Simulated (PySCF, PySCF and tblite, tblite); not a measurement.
# C7H11FO: conformers and averaged spectra, part 2 of 3

PySCF and tblite. Atoms count from 0. The steps go on from the part before.

## 6. Shieldings, conformer 2: PBE0/6-31G*

What the job is given:

```
{"job": {"xc": "PBE0", "basis": "6-31G*", "kind": "nmr", "pop": false}, "charge": 0, "multiplicity": 1}
F      3.144285     0.141324     0.678499
C      2.256488    -0.613151    -0.050622
C      0.820615    -0.247097     0.310895
C     -0.172304    -1.139567    -0.433066
C     -1.574207    -0.940445     0.138360
C     -1.954853     0.522675     0.147717
O     -1.742863     1.266129    -1.017887
C     -0.927903     1.567577     0.084679
C      0.544500     1.223918    -0.019902
H      2.472968    -1.660924     0.183342
H      2.468313    -0.415760    -1.106629
H      0.695500    -0.397604     1.389233
H      0.112954    -2.189002    -0.341198
H     -0.173678    -0.875478    -1.492037
H     -1.617718    -1.309196     1.165996
H     -2.303973    -1.497024    -0.453234
H     -2.889307     0.747683     0.660039
H     -1.150374     2.528957     0.542639
H      1.114875     1.865674     0.652240
H      0.871534     1.431989    -1.042101
```

The program printed:

```text
coarse grid: 16600 points
cycle   1  E = -447.8487214869  dE =  1.409e+00  |g| = 7.294e-01  |ddm| = 4.050e+00
cycle   2  E = -447.7476795775  dE =  1.010e-01  |g| = 1.059e+00  |ddm| = 1.610e+00
cycle   3  E = -447.9523258494  dE = -2.046e-01  |g| = 1.152e-01  |ddm| = 1.023e+00
cycle   4  E = -447.9546995096  dE = -2.374e-03  |g| = 4.829e-02  |ddm| = 1.387e-01
cycle   5  E = -447.9551604718  dE = -4.610e-04  |g| = 9.430e-03  |ddm| = 4.807e-02
cycle   6  E = -447.9551761204  dE = -1.565e-05  |g| = 3.501e-03  |ddm| = 1.014e-02
cycle   7  E = -447.9551786920  dE = -2.572e-06  |g| = 5.743e-04  |ddm| = 3.463e-03
final grid: 160360 points
cycle   8  E = -447.8914924185  dE = -4.129e-05  |g| = 1.249e-02  |ddm| = 3.119e-02
cycle   9  E = -447.8914566138  dE =  3.580e-05  |g| = 1.857e-02  |ddm| = 2.718e-02
cycle  10  E = -447.8915266945  dE = -7.008e-05  |g| = 1.790e-03  |ddm| = 1.627e-02
cycle  11  E = -447.8915273630  dE = -6.685e-07  |g| = 3.382e-04  |ddm| = 1.886e-03
cycle  12  E = -447.8915273830  dE = -1.995e-08  |g| = 1.191e-04  |ddm| = 4.259e-04
cycle  13  E = -447.8915273853  dE = -2.317e-09  |g| = 3.040e-05  |ddm| = 1.131e-04
cycle  14  E = -447.8915273854  dE = -1.706e-10  |g| = 6.693e-06  |ddm| = 3.803e-05
converged SCF energy = -447.8915273854

GIAO shielding tensors (ppm)
atom      isotropic    diamagn.    paramagn.     s11        s22        s33       span
  0 F      427.698     469.305     -41.607    390.394    431.358    461.343     70.949
  1 C      110.055     243.084    -133.029     75.905     99.762    154.499     78.593
  2 C      159.870     241.131     -81.262    144.960    165.082    169.567     24.608
  3 C      175.298     246.439     -71.141    166.809    172.421    186.663     19.853
  4 C      168.535     244.808     -76.272    160.863    168.011    176.732     15.870
  5 C      148.339     244.983     -96.644     99.939    158.370    186.707     86.768
  6 O      311.194     396.414     -85.220    161.102    375.122    397.357    236.255
  7 C      150.256     244.076     -93.821    100.934    160.061    189.772     88.838
  8 C      165.285     245.220     -79.935    150.743    168.067    177.044     26.301
  9 H       27.779      28.718      -0.940     22.791     29.468     31.077      8.286
 10 H       28.140      29.021      -0.881     23.648     29.887     30.884      7.235
 11 H       30.664      30.791      -0.128     27.514     29.382     35.096      7.582
 12 H       31.503      30.789       0.714     25.836     30.578     38.095     12.259
 13 H       31.155      31.035       0.120     27.981     29.668     35.816      7.835
 14 H       30.811      29.920       0.892     26.816     28.806     36.812      9.996
 15 H       30.242      28.808       1.434     25.771     28.161     36.794     11.023
 16 H       29.507      27.875       1.632     22.580     27.392     38.548     15.968
 17 H       29.476      27.781       1.694     22.146     27.651     38.631     16.485
 18 H       29.974      29.726       0.247     24.702     29.929     35.290     10.588
 19 H       30.865      30.238       0.627     26.322     30.523     35.751      9.428
```

Run time: 31 s. Hardware: 1 thread of Intel Xeon Platinum 8259CL at 2.50GHz, shared host; peak memory 0.82 GiB.

In short: HOMO -7.46 eV, LUMO 2.67 eV; dipole 1.67 D.

## 7. Shieldings, conformer 3: PBE0/6-31G*

What the job is given:

```
{"job": {"xc": "PBE0", "basis": "6-31G*", "kind": "nmr", "pop": false}, "charge": 0, "multiplicity": 1}
F      2.541446    -0.286966     1.333596
C      2.303741    -0.457944    -0.007813
C      0.827303    -0.246535    -0.334782
C      0.364324     1.159838     0.049041
C     -1.023193     1.427754    -0.527248
C     -1.995600     0.337578    -0.138690
O     -2.049501    -0.054090     1.202574
C     -1.514341    -0.978508     0.293655
C     -0.033003    -1.286740     0.391890
H      2.623858    -1.476197    -0.253345
H      2.934819     0.268297    -0.530741
H      0.717700    -0.374966    -1.418000
H      1.065827     1.906208    -0.328123
H      0.331140     1.239505     1.136613
H     -0.976238     1.465795    -1.618871
H     -1.399052     2.388493    -0.169513
H     -2.967303     0.396555    -0.627893
H     -2.155876    -1.839439     0.116272
H      0.153410    -2.280049    -0.020062
H      0.245390    -1.297912     1.448405
```

The program printed:

```text
coarse grid: 16600 points
cycle   1  E = -447.8432994015  dE =  1.414e+00  |g| = 7.371e-01  |ddm| = 4.046e+00
cycle   2  E = -447.7284253130  dE =  1.149e-01  |g| = 1.095e+00  |ddm| = 1.681e+00
cycle   3  E = -447.9503417470  dE = -2.219e-01  |g| = 1.122e-01  |ddm| = 1.087e+00
cycle   4  E = -447.9525352401  dE = -2.193e-03  |g| = 5.039e-02  |ddm| = 1.371e-01
cycle   5  E = -447.9530501020  dE = -5.149e-04  |g| = 9.344e-03  |ddm| = 5.077e-02
cycle   6  E = -447.9530651971  dE = -1.510e-05  |g| = 3.568e-03  |ddm| = 1.029e-02
cycle   7  E = -447.9530678038  dE = -2.607e-06  |g| = 5.426e-04  |ddm| = 3.317e-03
final grid: 160360 points
cycle   8  E = -447.8910977828  dE = -4.828e-05  |g| = 1.241e-02  |ddm| = 3.382e-02
cycle   9  E = -447.8910634407  dE =  3.434e-05  |g| = 1.832e-02  |ddm| = 2.676e-02
cycle  10  E = -447.8911317275  dE = -6.829e-05  |g| = 1.820e-03  |ddm| = 1.594e-02
cycle  11  E = -447.8911324189  dE = -6.914e-07  |g| = 3.657e-04  |ddm| = 1.997e-03
cycle  12  E = -447.8911324434  dE = -2.453e-08  |g| = 1.072e-04  |ddm| = 4.272e-04
cycle  13  E = -447.8911324452  dE = -1.832e-09  |g| = 3.494e-05  |ddm| = 1.066e-04
cycle  14  E = -447.8911324455  dE = -2.271e-10  |g| = 6.654e-06  |ddm| = 4.108e-05
converged SCF energy = -447.8911324455

GIAO shielding tensors (ppm)
atom      isotropic    diamagn.    paramagn.     s11        s22        s33       span
  0 F      439.811     472.565     -32.755    402.284    450.767    466.381     64.097
  1 C      112.151     239.990    -127.839     83.530    104.041    148.883     65.353
  2 C      159.719     242.135     -82.416    145.364    158.878    174.915     29.551
  3 C      172.381     245.492     -73.111    157.673    173.937    185.533     27.860
  4 C      168.088     245.097     -77.009    160.208    167.332    176.725     16.517
  5 C      148.702     244.941     -96.239    100.112    158.675    187.319     87.207
  6 O      312.132     396.271     -84.139    161.041    377.552    397.803    236.762
  7 C      149.675     244.032     -94.358    101.306    157.885    189.833     88.527
  8 C      168.274     245.613     -77.339    156.254    168.377    180.191     23.937
  9 H       27.884      28.035      -0.151     23.489     27.912     32.251      8.762
 10 H       27.843      28.207      -0.364     23.374     28.023     32.133      8.759
 11 H       31.277      30.973       0.304     28.456     29.473     35.901      7.445
 12 H       31.163      30.808       0.355     25.375     30.274     37.839     12.464
 13 H       30.421      30.721      -0.300     27.216     29.535     34.513      7.297
 14 H       30.838      30.038       0.800     26.879     28.906     36.729      9.850
 15 H       30.183      28.869       1.314     25.663     28.163     36.723     11.060
 16 H       29.547      27.902       1.645     22.593     27.453     38.594     16.001
 17 H       29.483      27.802       1.681     22.172     27.622     38.656     16.484
 18 H       30.686      30.174       0.512     25.785     29.275     36.997     11.212
 19 H       30.119      29.867       0.252     25.490     30.355     34.511      9.021
```

It took 32 s on 1 thread of Intel Xeon Platinum 8259CL at 2.50GHz, shared host; peak memory 0.76 GiB.

In short: HOMO -7.41 eV, LUMO 2.62 eV; dipole 3.03 D.

## 8. Shieldings, conformer 4: PBE0/6-31G*

What the job is given:

```
{"job": {"xc": "PBE0", "basis": "6-31G*", "kind": "nmr", "pop": false}, "charge": 0, "multiplicity": 1}
F      2.875533    -0.526051     0.746464
C      1.717528     0.219021     0.767427
C      0.991233     0.071288    -0.569853
C     -0.034732     1.184110    -0.790655
C     -1.119865     1.194899     0.287487
C     -1.698857    -0.185880     0.523275
O     -1.025306    -1.025034     1.423919
C     -0.989969    -1.387469     0.071573
C      0.316264    -1.301288    -0.685657
H      2.021997     1.256637     0.941900
H      1.119803    -0.153189     1.602871
H      1.754792     0.139882    -1.353222
H     -0.501492     1.028804    -1.766007
H      0.464728     2.154261    -0.808968
H     -1.922950     1.869188    -0.012798
H     -0.708235     1.563471     1.228935
H     -2.782211    -0.233465     0.609110
H     -1.580383    -2.272435    -0.162721
H      0.099904    -1.512678    -1.735584
H      0.997070    -2.073394    -0.320534
```

The program printed:

```text
coarse grid: 16600 points
cycle   1  E = -447.8451137768  dE =  1.404e+00  |g| = 7.257e-01  |ddm| = 4.046e+00
cycle   2  E = -447.7461065257  dE =  9.901e-02  |g| = 1.051e+00  |ddm| = 1.574e+00
cycle   3  E = -447.9472453191  dE = -2.011e-01  |g| = 1.191e-01  |ddm| = 1.004e+00
cycle   4  E = -447.9497814077  dE = -2.536e-03  |g| = 4.809e-02  |ddm| = 1.377e-01
cycle   5  E = -447.9502380696  dE = -4.567e-04  |g| = 8.287e-03  |ddm| = 4.628e-02
cycle   6  E = -447.9502492010  dE = -1.113e-05  |g| = 3.588e-03  |ddm| = 8.831e-03
cycle   7  E = -447.9502518646  dE = -2.664e-06  |g| = 5.099e-04  |ddm| = 3.546e-03
final grid: 160360 points
cycle   8  E = -447.8882831577  dE = -5.246e-05  |g| = 1.204e-02  |ddm| = 3.410e-02
cycle   9  E = -447.8882495420  dE =  3.362e-05  |g| = 1.790e-02  |ddm| = 2.647e-02
cycle  10  E = -447.8883156404  dE = -6.610e-05  |g| = 1.688e-03  |ddm| = 1.579e-02
cycle  11  E = -447.8883162103  dE = -5.699e-07  |g| = 3.999e-04  |ddm| = 1.826e-03
cycle  12  E = -447.8883162404  dE = -3.015e-08  |g| = 1.113e-04  |ddm| = 4.929e-04
cycle  13  E = -447.8883162424  dE = -1.939e-09  |g| = 3.996e-05  |ddm| = 1.109e-04
cycle  14  E = -447.8883162426  dE = -2.784e-10  |g| = 5.855e-06  |ddm| = 4.238e-05
converged SCF energy = -447.8883162426

GIAO shielding tensors (ppm)
atom      isotropic    diamagn.    paramagn.     s11        s22        s33       span
  0 F      433.509     468.402     -34.893    398.402    429.322    472.804     74.402
  1 C      112.621     245.202    -132.581     80.297     99.486    158.081     77.784
  2 C      162.233     239.737     -77.504    147.980    166.001    172.717     24.737
  3 C      171.284     244.122     -72.838    164.389    173.445    176.019     11.630
  4 C      173.399     244.970     -71.571    163.893    170.282    186.021     22.129
  5 C      150.222     245.599     -95.378    100.189    161.172    189.303     89.113
  6 O      303.315     395.362     -92.047    158.930    360.492    390.522    231.592
  7 C      148.747     243.825     -95.079     98.178    160.320    187.742     89.564
  8 C      170.307     245.111     -74.804    158.307    172.985    179.630     21.323
  9 H       27.918      29.480      -1.562     22.510     30.180     31.065      8.555
 10 H       26.883      29.494      -2.611     21.660     27.018     31.971     10.311
 11 H       30.420      29.676       0.744     26.976     27.915     36.368      9.393
 12 H       30.962      30.244       0.717     27.020     28.963     36.902      9.882
 13 H       30.865      30.063       0.802     26.492     28.832     37.271     10.779
 14 H       30.642      29.338       1.304     25.668     28.946     37.311     11.643
 15 H       30.746      29.767       0.979     27.832     28.799     35.606      7.774
 16 H       29.504      28.095       1.409     22.297     27.477     38.737     16.440
 17 H       29.428      27.937       1.492     22.345     27.302     38.638     16.293
 18 H       30.860      29.713       1.147     26.710     28.776     37.093     10.383
 19 H       29.772      29.283       0.489     25.784     28.767     34.766      8.982
```

It took 32 s on 1 thread of Intel Xeon Platinum 8259CL at 2.50GHz, shared host; peak memory 0.82 GiB.

In short: HOMO -7.49 eV, LUMO 2.39 eV; dipole 2.90 D.

## 9. Shieldings, conformer 5: PBE0/6-31G*

What the job is given:

```
{"job": {"xc": "PBE0", "basis": "6-31G*", "kind": "nmr", "pop": false}, "charge": 0, "multiplicity": 1}
F      2.827805     0.547868     0.169432
C      1.757266     0.283794    -0.655034
C      0.515250     1.019317    -0.153224
C      0.125960     0.598829     1.267465
C     -0.212635    -0.889875     1.371611
C     -1.128931    -1.352078     0.256951
O     -0.542892    -1.692083    -0.974196
C     -1.331671    -0.536741    -0.944442
C     -0.667430     0.812276    -1.105660
H      1.619692    -0.799111    -0.672287
H      2.039193     0.635141    -1.653274
H      0.759196     2.087887    -0.135297
H     -0.742250     1.188967     1.570402
H      0.945536     0.827612     1.949920
H     -0.697191    -1.082185     2.329759
H      0.702352    -1.484410     1.341302
H     -1.930558    -2.023937     0.556590
H     -2.277800    -0.632269    -1.475855
H     -1.425509     1.573268    -0.905512
H     -0.340532     0.928408    -2.141686
```

The program printed:

```text
coarse grid: 16600 points
cycle   1  E = -447.8471304626  dE =  1.401e+00  |g| = 7.234e-01  |ddm| = 4.049e+00
cycle   2  E = -447.7486782763  dE =  9.845e-02  |g| = 1.046e+00  |ddm| = 1.583e+00
cycle   3  E = -447.9487706308  dE = -2.001e-01  |g| = 1.175e-01  |ddm| = 1.006e+00
cycle   4  E = -447.9512182845  dE = -2.448e-03  |g| = 4.842e-02  |ddm| = 1.361e-01
cycle   5  E = -447.9516813617  dE = -4.631e-04  |g| = 8.408e-03  |ddm| = 4.695e-02
cycle   6  E = -447.9516929581  dE = -1.160e-05  |g| = 3.618e-03  |ddm| = 9.328e-03
cycle   7  E = -447.9516956658  dE = -2.708e-06  |g| = 5.072e-04  |ddm| = 3.607e-03
final grid: 160360 points
cycle   8  E = -447.8898958315  dE = -5.448e-05  |g| = 1.235e-02  |ddm| = 3.804e-02
cycle   9  E = -447.8898602777  dE =  3.555e-05  |g| = 1.844e-02  |ddm| = 2.683e-02
cycle  10  E = -447.8899294925  dE = -6.921e-05  |g| = 1.683e-03  |ddm| = 1.608e-02
cycle  11  E = -447.8899300614  dE = -5.689e-07  |g| = 4.323e-04  |ddm| = 1.869e-03
cycle  12  E = -447.8899300967  dE = -3.534e-08  |g| = 1.107e-04  |ddm| = 5.120e-04
cycle  13  E = -447.8899300986  dE = -1.862e-09  |g| = 4.063e-05  |ddm| = 1.128e-04
cycle  14  E = -447.8899300989  dE = -2.976e-10  |g| = 5.666e-06  |ddm| = 4.532e-05
converged SCF energy = -447.8899300989

GIAO shielding tensors (ppm)
atom      isotropic    diamagn.    paramagn.     s11        s22        s33       span
  0 F      425.453     469.322     -43.869    389.566    424.307    462.487     72.921
  1 C      115.534     244.221    -128.687     77.232     97.665    171.705     94.473
  2 C      163.189     240.148     -76.959    156.228    163.494    169.845     13.617
  3 C      173.364     243.675     -70.311    167.090    175.474    177.527     10.437
  4 C      175.225     244.628     -69.403    165.063    169.882    190.731     25.668
  5 C      149.811     245.235     -95.425     99.762    160.114    189.556     89.794
  6 O      302.364     395.373     -93.009    157.010    362.989    387.093    230.083
  7 C      149.293     244.055     -94.761     99.319    160.943    187.618     88.298
  8 C      168.810     245.835     -77.026    161.074    167.641    177.713     16.639
  9 H       27.056      29.495      -2.439     21.901     27.347     31.920     10.020
 10 H       27.981      29.147      -1.166     22.857     30.011     31.075      8.218
 11 H       30.329      29.753       0.576     26.735     27.674     36.578      9.843
 12 H       31.099      30.311       0.788     26.637     29.314     37.345     10.708
 13 H       30.424      29.710       0.714     26.111     28.632     36.528     10.417
 14 H       30.625      29.229       1.395     25.593     28.908     37.373     11.780
 15 H       30.117      29.546       0.571     26.950     28.313     35.089      8.140
 16 H       29.481      28.025       1.455     22.276     27.392     38.774     16.498
 17 H       29.592      27.982       1.610     22.488     27.461     38.828     16.339
 18 H       30.683      29.803       0.880     26.508     28.569     36.972     10.465
 19 H       30.599      29.740       0.859     26.598     28.937     36.260      9.662
```

Run time: 35 s. Hardware: 1 thread of Intel Xeon Platinum 8259CL at 2.50GHz, shared host; peak memory 0.76 GiB.

This run: HOMO -7.49 eV, LUMO 2.51 eV; dipole 2.48 D.

[end of part 2 of 3]
